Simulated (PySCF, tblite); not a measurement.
# C8H6BrN: vibronic structure

Aim: compute the vibronic structure of C8H6BrN (`Brc1cccn2cccc12`).

Programs: tblite 0.8.0 and PySCF 2.14.0, with routines of our own; each step states its level. All values are computed. Atoms count from 0.

### 1 The starting structure

16 atoms, charge 0, multiplicity 1; geometry from: force field or distance geometry start.

### 2 Geometry optimisation with GFN2-xTB

Job settings and geometry (Å):

```
{"job": {"kind": "relax", "xc": "GFN2-xTB", "basis": "xTB"}, "charge": 0, "multiplicity": 1}
Br    -0.627500     3.289600     0.226500
C     -0.775800     1.398500     0.061300
C     -1.984500     0.759100    -0.034400
C     -2.132600    -0.599200    -0.161000
C     -0.970100    -1.348400    -0.147300
N      0.237300    -0.743300    -0.051200
C      1.490600    -1.250800    -0.032500
C      2.414400    -0.207900     0.102000
C      1.700900     0.956800     0.157000
C      0.349800     0.591800     0.066500
H     -2.911500     1.351100    -0.037000
H     -3.115500    -1.089700    -0.235900
H     -1.040100    -2.438000    -0.234000
H      1.779900    -2.295800    -0.099800
H      3.473700    -0.321900     0.142000
H      2.103400     1.957100     0.266500
```

Command:

```bash
$ OMP_NUM_THREADS=1 python excited_run.py task.json out
```

The driver reads the jobs from task.json and runs them one after another.

The log of the run:

```text
step      E/eV     max force
  0    -739.67057    2.987
  1    -739.88381    1.009
  2    -739.92011    0.519
  3    -739.94749    0.562
  4    -739.96762    0.336
  5    -739.97513    0.246
  6    -739.97945    0.200
  7    -739.98350    0.188
  8    -739.98663    0.171
  9    -739.98895    0.134
 10    -739.99088    0.142
 11    -739.99251    0.149
 12    -739.99355    0.089
 13    -739.99416    0.078
 14    -739.99467    0.061
 15    -739.99510    0.070
 16    -739.99534    0.038
 17    -739.99546    0.026
 18    -739.99554    0.025
 19    -739.99562    0.028
 20    -739.99569    0.021
 21    -739.99573    0.016
 22    -739.99575    0.013
 23    -739.99576    0.012
 24    -739.99577    0.006
```

The steps of the relaxation:

| step | energy from step 0 (eV) | largest force (eV/Å) |
| --- | --- | --- |
| 0 | 0.0000 | 2.9869 |
| 1 | -0.2132 | 1.0094 |
| 2 | -0.2495 | 0.5190 |
| 3 | -0.2769 | 0.5618 |
| 4 | -0.2971 | 0.3356 |
| 5 | -0.3046 | 0.2460 |
| 6 | -0.3089 | 0.1997 |
| 7 | -0.3129 | 0.1879 |
| 8 | -0.3161 | 0.1713 |
| 9 | -0.3184 | 0.1344 |
| 10 | -0.3203 | 0.1417 |
| 11 | -0.3219 | 0.1491 |
| 12 | -0.3230 | 0.0885 |
| 13 | -0.3236 | 0.0781 |
| 14 | -0.3241 | 0.0614 |
| 15 | -0.3245 | 0.0698 |
| 16 | -0.3248 | 0.0379 |
| 17 | -0.3249 | 0.0258 |
| 18 | -0.3250 | 0.0255 |
| 19 | -0.3251 | 0.0283 |
| 20 | -0.3251 | 0.0206 |
| 21 | -0.3252 | 0.0158 |
| 22 | -0.3252 | 0.0131 |
| 23 | -0.3252 | 0.0117 |
| 24 | -0.3252 | 0.0057 |

Distances of close pairs at the start and the end, largest changes first:

| bond | before (Å) | after (Å) | change (Å) |
| --- | --- | --- | --- |
| N5–C9 | 1.345 | 1.399 | +0.054 |
| C2–C3 | 1.372 | 1.415 | +0.043 |
| C7–C8 | 1.367 | 1.397 | +0.030 |
| C3–C4 | 1.383 | 1.357 | -0.026 |
| C3–H11 | 1.101 | 1.077 | -0.024 |
| C1–C9 | 1.385 | 1.408 | +0.023 |
| C2–H10 | 1.100 | 1.078 | -0.022 |
| C6–C7 | 1.400 | 1.378 | -0.022 |

The end geometry stands in the next job.

### 3 Harmonic vibrations with GFN2-xTB

Job settings and geometry (Å):

```
{"job": {"kind": "ir", "xc": "GFN2-xTB", "basis": "xTB"}, "charge": 0, "multiplicity": 1}
Br    -0.685496     3.291789     0.223542
C     -0.823242     1.404235     0.069472
C     -2.039260     0.797292    -0.038386
C     -2.091677    -0.612585    -0.150392
C     -0.950910    -1.347879    -0.152560
N      0.258465    -0.736273    -0.046201
C      1.501100    -1.268037    -0.028411
C      2.415119    -0.244357     0.097872
C      1.714501     0.962579     0.160160
C      0.367852     0.653343     0.069420
H     -2.950334     1.372782    -0.039188
H     -3.048632    -1.100009    -0.234446
H     -0.942076    -2.423841    -0.235872
H      1.657812    -2.325863    -0.105909
H      3.480318    -0.359939     0.140457
H      2.128861     1.945707     0.259031
```

The log of the run:

```text
mode    cm-1     km/mol
  1     121.7      0.03
  2     156.0      0.44
  3     195.9      0.02
  4     237.2      0.00
  5     289.1      2.10
  6     434.8      0.35
  7     475.1      3.29
  8     520.3      0.05
  9     569.6      0.52
 10     576.0      0.03
 11     613.3      0.50
 12     664.5      0.23
 13     746.2     13.29
 14     779.3     18.60
 15     797.0      3.02
 16     797.6     17.64
 17     851.1      1.68
 18     855.6      1.75
 19     867.8     11.85
 20     885.4      0.13
 21     907.1      5.91
 22    1058.5      2.53
 23    1087.9      0.89
 24    1098.7     11.19
 25    1146.1      8.02
 26    1177.8      1.50
 27    1185.9     16.60
 28    1294.0     17.31
 29    1312.8      9.14
 30    1347.0     46.65
 31    1395.2     36.58
 32    1436.3     12.36
 33    1477.8      7.58
 34    1489.4     22.96
 35    1544.5      8.47
 36    1615.5      1.20
 37    3095.9      7.16
 38    3113.1     21.25
 39    3122.8     10.46
 40    3161.4      7.86
 41    3171.7     37.26
 42    3182.1     10.98
```

The strongest bands and the atoms that carry them (share of the mass-weighted mode):

| cm⁻¹ | km/mol | atoms |
| --- | --- | --- |
| 779 | 18.6 | H12 28 %, H11 22 %, H10 21 % |
| 798 | 17.6 | H15 64 %, C8 15 % |
| 1294 | 17.3 | H10 21 %, N5 16 %, C6 13 %, C8 12 % |
| 1347 | 46.6 | C9 29 %, N5 20 %, C8 11 % |
| 1395 | 36.6 | C7 29 %, C8 22 %, N5 12 % |
| 1489 | 23.0 | C2 34 %, C3 19 %, C1 19 % |
| 3113 | 21.2 | H10 68 %, H11 23 % |
| 3172 | 37.3 | H13 39 %, H14 34 %, H15 19 % |

### 4 Vibronic structure: TDA PBE/def2-SV(P)

The job, as its differences from that of step 3:

```diff
@@ -1,2 +1,2 @@
-{"job": {"kind": "ir", "xc": "GFN2-xTB", "basis": "xTB"}, "charge": 0, "multiplicity": 1}
+{"job": {"kind": "vib", "xc": "PBE", "basis": "def2-SV(P)", "tda": true}, "charge": 0, "multiplicity": 1}
 Br    -0.685496     3.291789     0.223542
```

Method: TDA PBE/def2-SV(P) vertical-gradient vibronic structure (displaced harmonic oscillators, Condon), gas phase.

The log of the run:

```text
final grid: 68728 points
cycle   1  E = -2935.8404849928  dE =  6.448e-01  |g| = 5.873e-01  |ddm| = 5.383e+00
cycle   2  E = -2935.6397603625  dE =  2.007e-01  |g| = 1.047e+00  |ddm| = 1.873e+00
cycle   3  E = -2935.9131111186  dE = -2.734e-01  |g| = 2.722e-01  |ddm| = 1.405e+00
cycle   4  E = -2935.9314412515  dE = -1.833e-02  |g| = 7.204e-02  |ddm| = 3.887e-01
cycle   5  E = -2935.9326275037  dE = -1.186e-03  |g| = 3.910e-02  |ddm| = 1.553e-01
cycle   6  E = -2935.9330162385  dE = -3.887e-04  |g| = 1.583e-02  |ddm| = 6.624e-02
cycle   7  E = -2935.9330843082  dE = -6.807e-05  |g| = 4.108e-03  |ddm| = 2.404e-02
cycle   8  E = -2935.9330872585  dE = -2.950e-06  |g| = 1.170e-03  |ddm| = 4.984e-03
cycle   9  E = -2935.9330876315  dE = -3.729e-07  |g| = 3.604e-04  |ddm| = 1.838e-03
cycle  10  E = -2935.9330876574  dE = -2.589e-08  |g| = 2.066e-04  |ddm| = 6.842e-04
cycle  11  E = -2935.9330876703  dE = -1.289e-08  |g| = 2.666e-05  |ddm| = 2.784e-04
cycle  12  E = -2935.9330876703  dE = -2.456e-11  |g| = 2.714e-05  |ddm| = 6.476e-05
converged SCF energy = -2935.9330876703

Singlet excitations (eV, f): 3.686 (0.0444)  4.133 (0.0002)  4.524 (0.0246)  5.162 (0.0000)  5.254 (0.0003)  5.294 (0.1765)

State S1  3.6864 eV  f = 0.04439  H->L 0.83
  relaxed dipole 2.963 D, largest gradient of the excitation energy 0.0706 Eh/bohr
  mode    cm-1        S   lambda/meV  Raman
   34   1489.4    0.5856     108.1   1.000
   15    797.0    0.5893      58.2   0.288
   31   1395.2    0.2744      47.5   0.411
   30   1347.0    0.2639      44.1   0.369
   35   1544.5    0.1298      24.9   0.238
   27   1185.9    0.1445      21.2   0.156
   19    867.8    0.1447      15.6   0.084
   36   1615.5    0.0724      14.5   0.145
    6    434.8    0.1013       5.5   0.015
    5    289.1    0.0909       3.3   0.006
   26   1177.8    0.0189       2.8   0.020
   11    613.3    0.0306       2.3   0.009
  reorganisation energy 0.3587 eV, total S 2.551, 0-0 3.3277 eV
  absorption maximum 3.512 eV, width 0.562 eV

State S3  4.5238 eV  f = 0.02464  H-1->L 0.53, H->L+2 0.33
  relaxed dipole 2.368 D, largest gradient of the excitation energy 0.0335 Eh/bohr
  mode    cm-1        S   lambda/meV  Raman
   34   1489.4    0.2275      42.0   1.000
   32   1436.3    0.0829      14.8   0.339
   23   1087.9    0.0910      12.3   0.213
   21    907.1    0.0821       9.2   0.134
    9    569.6    0.0535       3.8   0.034
   15    797.0    0.0349       3.4   0.044
   19    867.8    0.0186       2.0   0.028
   30   1347.0    0.0061       1.0   0.022
   24   1098.7    0.0063       0.9   0.015
   27   1185.9    0.0051       0.8   0.014
    2    156.0    0.0353       0.7   0.002
    5    289.1    0.0160       0.6   0.003
  reorganisation energy 0.0936 eV, total S 0.676, 0-0 4.4302 eV
  absorption maximum 4.430 eV, width 0.040 eV

State S6  5.2945 eV  f = 0.17648  H-2->L 0.70, H-1->L 0.11
  relaxed dipole 3.152 D, largest gradient of the excitation energy 0.0333 Eh/bohr
  mode    cm-1        S   lambda/meV  Raman
   11    613.3    0.5189      39.5   0.779
    9    569.6    0.4840      34.2   0.627
   34   1489.4    0.1129      20.9   1.000
   25   1146.1    0.0694       9.9   0.364
   21    907.1    0.0704       7.9   0.231
   36   1615.5    0.0265       5.3   0.276
   19    867.8    0.0430       4.6   0.129
   28   1294.0    0.0267       4.3   0.179
   22   1058.5    0.0310       4.1   0.139
    5    289.1    0.0885       3.2   0.030
   33   1477.8    0.0170       3.1   0.148
   23   1087.9    0.0204       2.7   0.096
  reorganisation energy 0.1466 eV, total S 1.577, 0-0 5.1479 eV
  absorption maximum 5.222 eV, width 0.198 eV

State T1  2.6982 eV  f = 0.00000  H->L 0.98
  relaxed dipole 2.469 D, largest gradient of the excitation energy 0.0644 Eh/bohr
  mode    cm-1        S   lambda/meV  Raman
   34   1489.4    1.3783     254.5   1.000
   31   1395.2    0.1819      31.5   0.116
   15    797.0    0.2776      27.4   0.058
   35   1544.5    0.0445       8.5   0.035
   27   1185.9    0.0508       7.5   0.023
   32   1436.3    0.0248       4.4   0.017
   19    867.8    0.0342       3.7   0.008
   11    613.3    0.0432       3.3   0.005
    2    156.0    0.1469       2.8   0.001
   25   1146.1    0.0135       1.9   0.006
   36   1615.5    0.0079       1.6   0.007
    9    569.6    0.0176       1.2   0.002
  reorganisation energy 0.3537 eV, total S 2.262, 0-0 2.3445 eV
  absorption maximum 2.531 eV, width 0.568 eV
```

Wall time 73 s (1 thread of Arm Neoverse V1, shared host); peak memory 0.9 GiB.

Orbitals, density, ELF and potential are computed afterwards from the orbital file.

Frontier orbitals at PBE/def2-SV(P), with the share of their density that lies nearest to each atom:

| orbital | energy (eV) | lies on |
| --- | --- | --- |
| HOMO | -4.77 | C6, C8 about 20 % each; C2, C4 about 12 % each; C1, C9 about 7 % each |
| LUMO | -1.72 | C1, C4 about 23 % each; C2 12 %; N5 8 % |

ELF in a plane through or near 16 of the atoms.

Ten even steps from '0' (0.00) to '9' (1.00):
```
0000000000000000000000000000
0000000000000000000000000000
0000000000000233332100000000
0000000000004785378640000000
0000000045003856628851000000
0000000799920562337610000000
0000000599960047751001100000
0000000168555362253499920000
0000675476365685583699940000
0005999715524442343366400000
0004999726526550267730000000
0000574376166584848488500000
0000000168653356275999910000
0000000599970199820599800000
0000000699950399940012000000
0000000036500199930000000000
0000000000000012100000000000
0000000000000000000000000000
0000000000000000000000000000
0000000000000000000000000000
```
The map spans 12.2 Å across and 11.6 Å up, centred on the molecule. Atoms in the plane (x, y in Å): Br0 (1.0, 3.2), C1 (1.0, 1.3), C2 (2.1, 0.6), C3 (2.0, -0.8), C4 (0.8, -1.4), N5 (-0.3, -0.7), C6 (-1.6, -1.1), C7 (-2.4, 0.0), C8 (-1.6, 1.1), C9 (-0.3, 0.7), H10 (3.1, 1.0), H11 (2.9, -1.4), H12 (0.7, -2.5), H13 (-1.9, -2.1), H14 (-3.5, 0.0), H15 (-1.9, 2.2).

On the surface of density 0.002 e/bohr³ the electrostatic potential runs from -0.76 V near C8 to 1.21 V near H12.

### 5 What came out

| quantity | value |
| --- | --- |
| strongest single infrared mode (GFN2-xTB) | 1347 cm⁻¹, 47 km/mol |
| zero-point energy (GFN2-xTB) | 72.7 kcal/mol |
| S1: vertical, reorganisation, 0-0, total S (step 4, TDA PBE/def2-SV(P), modes from GFN2-xTB) | 3.69, 0.36, 3.33 eV; 2.6 |
| S3: vertical, reorganisation, 0-0, total S (step 4, TDA PBE/def2-SV(P), modes from GFN2-xTB) | 4.52, 0.09, 4.43 eV; 0.7 |
| S6: vertical, reorganisation, 0-0, total S (step 4, TDA PBE/def2-SV(P), modes from GFN2-xTB) | 5.29, 0.15, 5.15 eV; 1.6 |
| surface potential, least and greatest | -0.76 V and 1.21 V |

No mode is imaginary among the 42: a minimum at this level. The strongest single mode, at 1347 cm⁻¹, is spread over many atoms; the largest shares are those of C9, N5. Unscaled tight-binding wavenumbers are off by several per cent, some by more. Its intensities can rank the bands wrongly. Some states lie very close; unless symmetry makes them partners, their order is unsure. Steps that list no spin-orbit terms leave them out, which matters at and beside the heavy atoms. The vibronic model keeps the ground-state modes (from xTB) and shifts them along the gradient alone, so it can miss much of the relaxation that a full optimisation finds. By nearest atom (PBE/def2-SV(P)), the HOMO sits on C6, C8 about 20 % each; C2, C4 about 12 % each and the LUMO on C1, C4 about 23 % each; C2 12 %.
